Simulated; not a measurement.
**BeI2: a single-point run**

The task is a single-point run on BeI2. The structure is shown as the input types it. The cell is built on a prototype (fluorite) and needn't be the phase found in nature.

Method: density functional or hybrid calculation with the settings of its input, plane waves.

8 further runs of the same task are left out: 8 that didn't finish.

**1. Starting point**

The structure is cubic, space group Fm-3m (No. 225). Conventional cell: a = 7.207 Å, b = 7.207 Å, c = 7.207 Å, α = 90.00°, β = 90.00°, γ = 90.00°. Be (site symmetry m-3m) has 8 I at 3.12 Å as nearest neighbours. I (site symmetry -43m) has 4 Be at 3.12 Å as nearest neighbours.

Coordinates:

```xyz
3
Lattice="0.0000 3.6036 3.6036 3.6036 0.0000 3.6036 3.6036 3.6036 0.0000" Properties=species:S:1:pos:R:3 pbc="T T T"
Be    0.0000    0.0000    0.0000
I     1.8018    1.8018    1.8018
I     5.4053    5.4053    5.4053
```

**2. The calculation**

input.yaml

```yaml
crystal:
  lattice:
    - [0.0, 3.6035510872, 3.6035510872]
    - [3.6035510872, 0.0, 3.6035510872]
    - [3.6035510872, 3.6035510872, 0.0]
  atoms:
    - { symbol: Be, position: [0.0, 0.0, 0.0] }
    - { symbol: I, position: [0.25, 0.25, 0.25] }
    - { symbol: I, position: [0.75, 0.75, 0.75] }
kpoints:
  mp_grid: { grid: [4, 4, 4] }
hamiltonian:
  xc: pbesol
  pseudopotentials: { kind: uspp }
scf:
  occupations: { method: fermi_dirac, width: 0.02 }
  n_extra_bands: 4
output:
  forces: true
  stress: true
  eigenvalues: true
```

Command:

```sh
$ dft run input.yaml --threads 4 --pin off --max-ram 3686MiB --backend cpu --events-out ev --progress --plain --runs-dir out
```

Log:

```text
Error: YAML parse error: error: line 14 column 29: unknown variant `uspp`, expected one of nc, nc_fr, paw, paw_fr, all_electron
  --> <input>:14:29
   |
12 | hamiltonian:
13 |   xc: pbesol
14 |   pseudopotentials: { kind: uspp }
   |                             ^ unknown variant `uspp`, expected one of nc, nc_fr, paw, paw_fr, all_electron
15 | scf:
16 |   occupations: { method: fermi_dirac, width: 0.02 }
   |
```

Wall time 0.01 s (4 threads, shared host); peak memory 0.05 GiB.

**3. What went wrong**

The program refused the input before any cycle. Its message: «line 14 column 29: unknown variant `uspp`, expected one of nc, nc_fr, paw, paw_fr, all_electron»

The parser can't turn the typed value into what the key holds.


**4. Results**

| quantity | value |
| --- | --- |
| ending | refused |
| cause | value of the wrong kind |

The run has to be repeated with the input mended.
